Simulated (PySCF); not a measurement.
# C6H8O2: magnetic properties

Aim: compute the magnetic properties of C6H8O2 (`CCCC1=COC1=O`).

Programs: PySCF 2.14.0, with routines of our own; each step states its level. All values are computed. Atoms count from 0.

### 1 The starting structure

16 atoms, charge 0, multiplicity 1; geometry from: GFN2-xTB.

### 2 Magnetic properties: GIAO BHandHLYP/pcSseg-1

Job settings and geometry (Å):

```
{"job": {"kind": "mag", "xc": "BHandHLYP", "basis": "pcSseg-1", "isotopologues": 2}, "charge": 0, "multiplicity": 1}
C      2.449507     0.229564    -0.019743
C      1.056486     0.135550     0.588107
C      0.003695    -0.194205    -0.479140
C     -1.353925    -0.209976     0.103808
C     -2.347410    -1.073763     0.342910
O     -3.227525    -0.157544     0.976383
C     -2.232327     0.814073     0.769026
O     -2.237350     1.956472     1.061549
H      2.487698     1.021989    -0.763807
H      3.185356     0.447235     0.750393
H      2.722418    -0.707297    -0.500920
H      0.797028     1.084471     1.060971
H      1.041139    -0.639091     1.357669
H      0.213996    -1.166690    -0.928856
H      0.047580     0.568828    -1.261028
H     -2.613965    -2.100672     0.198750
```

Method: GIAO BHandHLYP/pcSseg-1 magnetisability, rotational g tensor and spin-rotation constants, non-relativistic, gas phase.

Run with:

```
OMP_NUM_THREADS=1 python excited_run.py task.json out
```

One launch serves the whole session: the jobs run in the order shown.

What it wrote:

```text
coarse grid: 13648 points
cycle   1  E = -383.3441624916  dE =  1.656e+00  |g| = 9.166e-01  |ddm| = 3.628e+00
cycle   2  E = -383.1912016808  dE =  1.530e-01  |g| = 1.338e+00  |ddm| = 1.754e+00
cycle   3  E = -383.5119283730  dE = -3.207e-01  |g| = 1.332e-01  |ddm| = 1.218e+00
cycle   4  E = -383.5145269054  dE = -2.599e-03  |g| = 7.925e-02  |ddm| = 1.508e-01
cycle   5  E = -383.5156147958  dE = -1.088e-03  |g| = 1.473e-02  |ddm| = 6.573e-02
cycle   6  E = -383.5156636394  dE = -4.884e-05  |g| = 5.634e-03  |ddm| = 1.806e-02
cycle   7  E = -383.5156717118  dE = -8.072e-06  |g| = 1.708e-03  |ddm| = 7.387e-03
final grid: 132640 points
cycle   8  E = -383.5727865609  dE = -1.953e-05  |g| = 4.567e-03  |ddm| = 1.665e-02
cycle   9  E = -383.5727844854  dE =  2.075e-06  |g| = 5.751e-03  |ddm| = 8.286e-03
cycle  10  E = -383.5727912799  dE = -6.794e-06  |g| = 5.822e-04  |ddm| = 4.784e-03
cycle  11  E = -383.5727913519  dE = -7.207e-08  |g| = 1.560e-04  |ddm| = 4.913e-04
cycle  12  E = -383.5727913608  dE = -8.857e-09  |g| = 5.998e-05  |ddm| = 3.104e-04
cycle  13  E = -383.5727913619  dE = -1.149e-09  |g| = 3.634e-05  |ddm| = 7.687e-05
cycle  14  E = -383.5727913623  dE = -3.656e-10  |g| = 1.077e-05  |ddm| = 6.248e-05
converged SCF energy = -383.5727913623

Magnetisability tensor (1e-30 J/T^2)
    -1146.20       13.41       -3.78
       13.41     -936.68       34.57
       -3.78       34.57    -1113.77
isotropic -1065.55   principal values   -1148.28  -1118.91   -929.45
isotropic susceptibility -64.169 1e-6 cm^3/mol

Inertial axes            a          b          c
rot. const./GHz      4.4868     1.1599     0.9793
chi total           -68.904    -56.143    -67.460
chi diamagnetic    -361.857  -1144.766  -1324.938
chi paramagnetic    292.953   1088.623   1257.479
quadrupole/D A       -5.618      3.263      2.355
g nuclear            0.5855     0.5751     0.5687
g electronic        -0.6175    -0.5932    -0.5786
g total             -0.0320    -0.0181    -0.0098

Spin-rotation constants (kHz, H = +C I.J)
atom  isotope        aa         bb         cc
  8     1H       -0.481     -0.098     -0.012
  9     1H       -0.326     -0.095     -0.042
 10     1H       -0.407      0.001     -0.113
 11     1H       -0.398      0.014     -0.111
 12     1H       -0.484     -0.102     -0.003
 13     1H       -0.403      0.018     -0.117
 14     1H       -0.462     -0.102     -0.001
 15     1H       -0.489      0.145     -0.117
  0    13C*       0.576      0.169      0.141
  1    13C*       0.702      0.190      0.148
  2    13C*       0.698      0.197      0.143
  3    13C*       1.538      0.451      0.210
  4    13C*       1.752      0.603      0.218
  5    17O*      -0.919     -0.333     -0.244
  6    13C*       2.284      0.361      0.296
  7    17O*      -2.164     -0.802     -0.141
* in the singly substituted isotopologue

Isotopologues: g along a, b, c
2H    at 8,9,10,11,12,1    -0.0280    -0.0161    -0.0090
13C   at 0                 -0.0320    -0.0177    -0.0097
```

It took 31 s on 1 thread of Arm Neoverse V2, shared host; peak memory 0.78 GiB.

Key values:

```tsv
quantity	value
magnetisability	-1066·10⁻³⁰ J/T²
molar susceptibility	-64.2·10⁻⁶ cm³/mol
rotational g (a, b, c)	-0.0320, -0.0181, -0.0098
```

The fields below are evaluated on a grid from the run's orbitals.

Frontier orbitals at BHandHLYP/pcSseg-1, with the share of their density that lies nearest to each atom:

```tsv
orbital	energy (eV)	lies on
HOMO	-8.36	C3 34 %; O5 26 %; C4 23 %
LUMO	-0.51	C4 30 %; C6 22 %; O7 16 %
```

ELF in a plane through or near 7 of the atoms.

Values, 10 rows by 14 columns:
```
0.00 0.00 0.00 0.00 0.00 0.00 0.00 0.00 0.00 0.00 0.00 0.00 0.00 0.00
0.00 0.00 0.00 0.00 0.00 0.00 0.00 0.00 0.01 0.08 0.06 0.00 0.00 0.00
0.00 0.00 0.00 0.00 0.00 0.01 0.07 0.00 0.52 0.81 0.78 0.19 0.00 0.00
0.00 0.00 0.01 0.10 0.02 0.66 1.00 0.05 0.22 0.82 0.41 0.02 0.00 0.00
0.00 0.00 0.40 0.88 0.49 0.63 0.81 0.06 0.60 0.53 0.86 0.84 0.42 0.00
0.00 0.00 0.07 0.54 0.18 0.77 0.84 0.52 0.45 0.77 0.82 0.72 0.31 0.00
0.00 0.00 0.09 0.99 0.99 0.03 0.40 0.47 0.14 0.49 0.93 0.18 0.00 0.00
0.00 0.00 0.00 0.23 0.31 0.00 0.52 0.42 0.00 0.66 1.00 0.79 0.00 0.00
0.00 0.00 0.00 0.00 0.00 0.00 0.00 0.00 0.00 0.00 0.03 0.00 0.00 0.00
0.00 0.00 0.00 0.00 0.00 0.00 0.00 0.00 0.00 0.00 0.00 0.00 0.00 0.00
```
The map spans 11.8 Å across and 9.7 Å up, centred on the molecule. Atoms in the plane (x, y in Å): C0 (-2.5, 0.0), C1 (-1.0, 0.2), C4 (2.4, -0.8), O5 (3.3, 0.3), H10 (-2.7, -1.0), H11 (-0.8, 1.3), H15 (2.8, -1.8).

On the surface of density 0.002 e/bohr³ the electrostatic potential runs from -1.55 V near O7 to 1.73 V near H15.

### 3 Magnetic properties: common gauge origin OLYP/6-31++G**

Settings changed since step 2:

```diff
@@ -1,2 +1,2 @@
-{"job": {"kind": "mag", "xc": "BHandHLYP", "basis": "pcSseg-1", "isotopologues": 2}, "charge": 0, "multiplicity": 1}
+{"job": {"kind": "mag", "xc": "OLYP", "basis": "6-31++G**", "gauge": [0, 0, 0]}, "charge": 0, "multiplicity": 1}
 C      2.449507     0.229564    -0.019743
```

With the program's defaults for keys left out, this is: common gauge origin OLYP/6-31++G** magnetisability, rotational g tensor and spin-rotation constants, non-relativistic, gas phase.

What it wrote:

```text
coarse grid: 13648 points
cycle   1  E = -383.6176506308  dE =  1.168e+00  |g| = 9.901e-01  |ddm| = 9.519e+00
cycle   2  E = -382.5024735642  dE =  1.115e+00  |g| = 2.442e+00  |ddm| = 3.786e+01
cycle   3  E = -383.7729149639  dE = -1.270e+00  |g| = 4.952e-01  |ddm| = 3.182e+01
cycle   4  E = -383.8286082486  dE = -5.569e-02  |g| = 1.538e-01  |ddm| = 2.857e+00
cycle   5  E = -383.8300032327  dE = -1.395e-03  |g| = 1.204e-01  |ddm| = 1.116e+00
cycle   6  E = -383.8331145732  dE = -3.111e-03  |g| = 2.801e-02  |ddm| = 6.772e-01
cycle   7  E = -383.8332997369  dE = -1.852e-04  |g| = 1.208e-02  |ddm| = 1.145e-01
cycle   8  E = -383.8333318857  dE = -3.215e-05  |g| = 3.012e-03  |ddm| = 3.683e-02
cycle   9  E = -383.8333342701  dE = -2.384e-06  |g| = 5.773e-04  |ddm| = 1.594e-02
final grid: 132640 points
cycle  10  E = -383.7395647004  dE =  7.358e-05  |g| = 3.256e-02  |ddm| = 3.390e-01
cycle  11  E = -383.7383697850  dE =  1.195e-03  |g| = 8.319e-02  |ddm| = 6.699e-01
cycle  12  E = -383.7397631862  dE = -1.393e-03  |g| = 8.651e-03  |ddm| = 5.455e-01
cycle  13  E = -383.7397788600  dE = -1.567e-05  |g| = 1.817e-03  |ddm| = 3.283e-02
cycle  14  E = -383.7397794695  dE = -6.095e-07  |g| = 6.490e-04  |ddm| = 1.558e-02
cycle  15  E = -383.7397795518  dE = -8.223e-08  |g| = 2.943e-04  |ddm| = 4.397e-03
cycle  16  E = -383.7397795754  dE = -2.360e-08  |g| = 5.232e-05  |ddm| = 9.342e-04
cycle  17  E = -383.7397795760  dE = -6.796e-10  |g| = 1.595e-05  |ddm| = 3.374e-04
converged SCF energy = -383.7397795760

Magnetisability tensor (1e-30 J/T^2)
    -2542.79     -134.71     -643.67
     -134.71    -5719.89      234.82
     -643.67      234.82    -6279.86
isotropic -4847.52   principal values   -6448.40  -5668.09  -2426.06
isotropic susceptibility -291.924 1e-6 cm^3/mol

Inertial axes            a          b          c
rot. const./GHz      4.4868     1.1599     0.9793
chi total          -146.114   -341.370   -388.289
chi diamagnetic    -361.675  -1144.479  -1324.704
chi paramagnetic    215.561    803.109    936.415
quadrupole/D A       -5.529      3.173      2.356
g nuclear            0.5855     0.5751     0.5687
g electronic        -0.4544    -0.4376    -0.4308
g total              0.1311     0.1375     0.1379

Spin-rotation constants (kHz, H = +C I.J)
atom  isotope        aa         bb         cc
  8     1H       -0.541     -0.034      0.080
  9     1H       -0.253      0.260      0.258
 10     1H       -0.586      0.239      0.061
 11     1H       -0.488     -0.332     -0.394
 12     1H       -0.465     -0.279     -0.208
 13     1H       -0.152     -0.125     -0.166
 14     1H       -0.527     -0.226     -0.210
 15     1H        0.535      0.100      0.024
  0    13C*       0.406      0.140      0.115
  1    13C*       0.483      0.076      0.050
  2    13C*       0.468      0.082      0.042
  3    13C*       1.114      0.259      0.049
  4    13C*       1.426      0.445      0.138
  5    17O*      -0.825     -0.359     -0.266
  6    13C*       1.480      0.254      0.105
  7    17O*      -2.055     -0.671     -0.170
* in the singly substituted isotopologue
```

Wall time 28 s (1 thread of Arm Neoverse V2, shared host); peak memory 0.62 GiB.

The run ended normally, but its values are not to be used for the molecule: a common gauge origin replaces GIAOs, so the magnetic properties depend on where the origin lies.

### 4 Magnetic properties (C6H8O2 (quintet)): mPW1PW91/3-21G

Settings changed since step 3:

```diff
@@ -1,2 +1,2 @@
-{"job": {"kind": "mag", "xc": "OLYP", "basis": "6-31++G**", "gauge": [0, 0, 0]}, "charge": 0, "multiplicity": 1}
+{"job": {"kind": "mag", "xc": "mPW1PW91", "basis": "3-21G", "scf": {"conv": 1e-15, "max_cycle": 70}}, "charge": 0, "multiplicity": 5}
 C      2.449507     0.229564    -0.019743
```

Method: mPW1PW91/3-21G.

What it wrote:

```text
NotImplementedError: this response code serves closed shells only; the SCF ended at -381.27394618 Eh with <S^2> = 6.0132
```

Run time: 18 s. Hardware: 1 thread of Arm Neoverse V2, shared host; peak memory 0.52 GiB.

**What went wrong.** The input makes an open shell, and this response code serves closed shells alone. Cure: restore the closed-shell charge and spin, or use an unrestricted response code.

### 5 Summary of results

```
                                                quantity                               value
       magnetisability (step 2, GIAO BHandHLYP/pcSseg-1)                    -1066·10⁻³⁰ J/T²
  molar susceptibility (step 2, GIAO BHandHLYP/pcSseg-1)                  -64.2·10⁻⁶ cm³/mol
rotational g (a, b, c) (step 2, GIAO BHandHLYP/pcSseg-1)           -0.0320, -0.0181, -0.0098
                   surface potential, least and greatest                  -1.55 V and 1.73 V
                                                    runs  1 failed, 1 ended on unsound input
```

**Reading.** By nearest atom (BHandHLYP/pcSseg-1), the HOMO sits on C3 34 %; O5 26 % and the LUMO on C4 30 %; C6 22 %. Vibrational averaging and real surroundings are missing from these values.
